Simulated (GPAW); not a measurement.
# Pt2F (Fm-3m) in GPAW: a series of runs, part 2 of 2

GPAW 26.7.0. The steps go on from the part before.

## Step 4: Relaxation of cell and atoms, PBE, target pressure 30 GPa, at which the enthalpy is minimised

run.py reads:

```python
from ase import Atoms
from ase.filters import FrechetCellFilter
from ase.io import write
from ase.optimize import BFGS
from ase.units import GPa
from gpaw import GPAW, PW

atoms = Atoms(['Pt', 'Pt', 'F'],
              cell=[[0.0, 2.85243, 2.85243],
                    [2.85243, 0.0, 2.85243],
                    [2.85243, 2.85243, 0.0]],
              scaled_positions=[[0.25, 0.25, 0.25],
                                [0.75, 0.75, 0.75],
                                [0.0, 0.0, 0.0]],
              pbc=True)

calc = GPAW(mode=PW(800),
            xc='PBE',
            kpts={'size': (8, 8, 8), 'gamma': True},
            occupations={'name': 'fermi-dirac', 'width': 0.05},
            nbands=35,
            convergence={'density': 1e-05, 'forces': 0.0001},
            maxiter=150,
            txt='gpaw.txt')
atoms.calc = calc
opt = BFGS(FrechetCellFilter(atoms, scalar_pressure=30 * GPa), trajectory='relax.traj', logfile='-')
done = opt.run(fmax=0.02, steps=60)
calc.write('gs.gpw')
write('result.traj', atoms)
print('Converged:', done)
print('Cell:', atoms.cell.cellpar().round(4))
print('Volume:', round(atoms.get_volume(), 4))
print(atoms.get_scaled_positions().round(5))
```

Potentials or basis: GPAW PAW data sets (gpaw-data 1.2.1), pw.

Launch:

```bash
$ OMP_NUM_THREADS=1 python run.py
```

gpaw.txt:

```text
__  _  _
 | _ |_)|_||  |
 |__||  | ||/\| - 26.7.0

Input parameters:
  mode=PW(ecut=800.0),
  convergence={'density': 1e-05, 'forces': 0.0001},
  kpts=MonkhorstPack(size=(8, 8, 8), gamma=True),
  maxiter=150,
  nbands=35,
  occupations=Occupations(name='fermi-dirac', width=0.05),
  xc=XC(name='PBE')

Diagonalizing LCAO Hamiltonian
Converting LCAO to pw mode

                    Pt

           Pt

       F

Atoms  # Å, Bohr magnetons
|   | symbol |        x |        y |        z |    initial magnetic moments |
|---|--------|----------|----------|----------|-----------------------------|
| 0 |     Pt | 1.426215 | 1.426215 | 1.426215 | ( 0.0000,  0.0000,  0.0000) |
| 1 |     Pt | 4.278645 | 4.278645 | 4.278645 | ( 0.0000,  0.0000,  0.0000) |
| 2 |      F | 0.000000 | 0.000000 | 0.000000 | ( 0.0000,  0.0000,  0.0000) |

Unit cell  # Å
| periodic |        x |        y |        z |  lengths |    angles |
|----------|----------|----------|----------|----------|-----------|
|      yes | 0.000000 | 2.852430 | 2.852430 | 4.033945 | 60.000000 |
|      yes | 2.852430 | 0.000000 | 2.852430 | 4.033945 | 60.000000 |
|      yes | 2.852430 | 2.852430 | 0.000000 | 4.033945 | 60.000000 |

Number of symmetries: 48
Symmetry operations  # r_c * U_cc + t_c -> r_c
|    | kind |            matrix            |
[... 857 lines left out ...]
|  7 |  C3  |  1, 0,-1,  0, 0,-1,  0, 1,-1 |
|  8 |  S6  |  1,-1, 0,  1, 0, 0,  1, 0,-1 |
[... 233 lines left out ...]
Stress tensor  # eV/Ang^3
|         x |         y |         z |
|-----------|-----------|-----------|
| -0.180754 |  0.000000 | -0.000000 |
|  0.000000 | -0.180754 | -0.000000 |
| -0.000000 | -0.000000 | -0.180754 |

Forces  # eV/Ang
|        x |       y |        z |
|----------|---------|----------|
|  0.00000 | 0.00000 |  0.00000 |  # Pt   0
| -0.00000 | 0.00000 | -0.00000 |  # Pt   1
|  0.00000 | 0.00000 |  0.00000 |  # F    2

Interpolating wave functions to new cell
[... 7 lines left out ...]
Atoms  # Å, Bohr magnetons
|   | symbol |         x |         y |        z |    initial magnetic moments |
|---|--------|-----------|-----------|----------|-----------------------------|
| 0 |     Pt |  1.354139 |  1.354139 | 1.354139 | ( 0.0000,  0.0000,  0.0000) |
| 1 |     Pt |  4.062417 |  4.062417 | 4.062417 | ( 0.0000,  0.0000,  0.0000) |
| 2 |      F | -0.000000 | -0.000000 | 0.000000 | ( 0.0000,  0.0000,  0.0000) |

Unit cell  # Å
| periodic |        x |        y |         z |  lengths |    angles |
|----------|----------|----------|-----------|----------|-----------|
|      yes | 0.000000 | 2.708278 |  2.708278 | 3.830084 | 60.000000 |
|      yes | 2.708278 | 0.000000 |  2.708278 | 3.830084 | 60.000000 |
|      yes | 2.708278 | 2.708278 | -0.000000 | 3.830084 | 60.000000 |

Number of symmetries: 48
Symmetry operations  # r_c * U_cc + t_c -> r_c
|    | kind |            matrix            |
|----|------|------------------------------|
|  0 |  σ   |  1, 0, 0,  1, 0,-1,  1,-1, 0 |
|  1 |  C2  |  1, 0, 0,  1,-1, 0,  1, 0,-1 |
|  2 |  E   |  1, 0, 0,  0, 1, 0,  0, 0, 1 |
|  3 |  σ   |  1, 0, 0,  0, 0, 1,  0, 1, 0 |
|  4 |  C4  |  1, 0,-1,  1, 0, 0,  1,-1, 0 |
|  5 |  S6  |  1, 0,-1,  1,-1, 0,  1, 0, 0 |
|  6 |  σ   |  1, 0,-1,  0, 1,-1,  0, 0,-1 |
|  7 |  C3  |  1, 0,-1,  0, 0,-1,  0, 1,-1 |
|  8 |  S6  |  1,-1, 0,  1, 0, 0,  1, 0,-1 |
[... 231 lines left out ...]
Stress tensor  # eV/Ang^3
|         x |         y |         z |
|-----------|-----------|-----------|
| -0.187049 |  0.000000 | -0.000000 |
|  0.000000 | -0.187049 | -0.000000 |
| -0.000000 | -0.000000 | -0.187049 |

Forces  # eV/Ang
|        x |        y |        z |
|----------|----------|----------|
|  0.00000 | -0.00000 | -0.00000 |  # Pt   0
| -0.00000 |  0.00000 | -0.00000 |  # Pt   1
|  0.00000 | -0.00000 |  0.00000 |  # F    2

# Writing to gs.gpw (mode='')
```

stdout:

```text
Step          Energy          fmax
BFGS:    0       -3.909911        2.956593
BFGS:    1       -4.233146        2.267510
BFGS:    2       -4.587245        0.605756
BFGS:    3       -4.615374        0.086283
BFGS:    4       -4.615151        0.002602
Converged: True
Cell: [ 3.8301  3.8301  3.8301 60.     60.     60.    ]
Volume: 39.7292
[[0.25 0.25 0.25]
 [0.75 0.75 0.75]
 [0.   0.   0.  ]]
```

Wall time 4.1 min (1 thread of Arm Neoverse V1, shared host); peak memory 0.25 GiB.

Results:

| Quantity | Value |
| --- | --- |
| Free energy | -12.0543 eV |
| Relaxed volume | 13.24 Å³/atom |
| Relaxed cell | a = 3.830 Å, b = 3.830 Å, c = 3.830 Å, α = 60.00°, β = 60.00°, γ = 60.00° |
| Space group after relaxing (to 0.05 Å) | Fm-3m (No. 225) |
| Energy change on relaxing (the enthalpy is what falls) | +180.5 meV/atom |
| Ionic steps | 5 |
| Pressure after relaxing | 30.0 GPa |
| Band gap on the k mesh | none (metal or under the smearing width) |

Step by step:
```tsv
step	energy change (eV)	largest force (eV/Å)	pressure (GPa)	volume (Å³)
1	0.0000	0.0000	-0.62	46.42
2	0.0347	0.0000	5.51	44.50
3	0.7571	0.0000	37.52	38.72
4	0.5142	0.0000	28.96	39.87
5	0.5416	0.0000	29.97	39.73
```

Final structure:
```xyz
3
Lattice="0.0000 2.7083 2.7083 2.7083 0.0000 2.7083 2.7083 2.7083 0.0000" Properties=species:S:1:pos:R:3 pbc="T T T"
Pt    1.3541    1.3541    1.3541
Pt    4.0624    4.0624    4.0624
F     0.0000    0.0000    0.0000
```

Caveat: the real-space grid changes only in steps as the cell moves; an odd number of electrons without spin polarisation forces a metal; a magnetic or distorted state may lie lower.

## Step 5: The runs side by side

```csv
cell,target pressure,gap on the mesh (eV),pressure (GPa)
relaxed to 10 GPa,10 GPa,none,9.9
relaxed to 20 GPa,20 GPa,none,20.0
relaxed to 30 GPa,30 GPa,none,30.0
```

Alike in all rows: task relaxation of cell and atoms; level PBE; potentials or basis GPAW PAW data sets (gpaw-data 1.2.1), pw; no spin polarisation; k mesh 8 × 8 × 8; cutoff (eV) 800; smearing fermi-dirac 0.05 eV.

Caveats: the real-space grid changes only in steps as the cell moves; an odd number of electrons without spin polarisation forces a metal; a magnetic or distorted state may lie lower.

Total energies depend on the potentials used, so only differences within one code and one set of settings carry meaning.
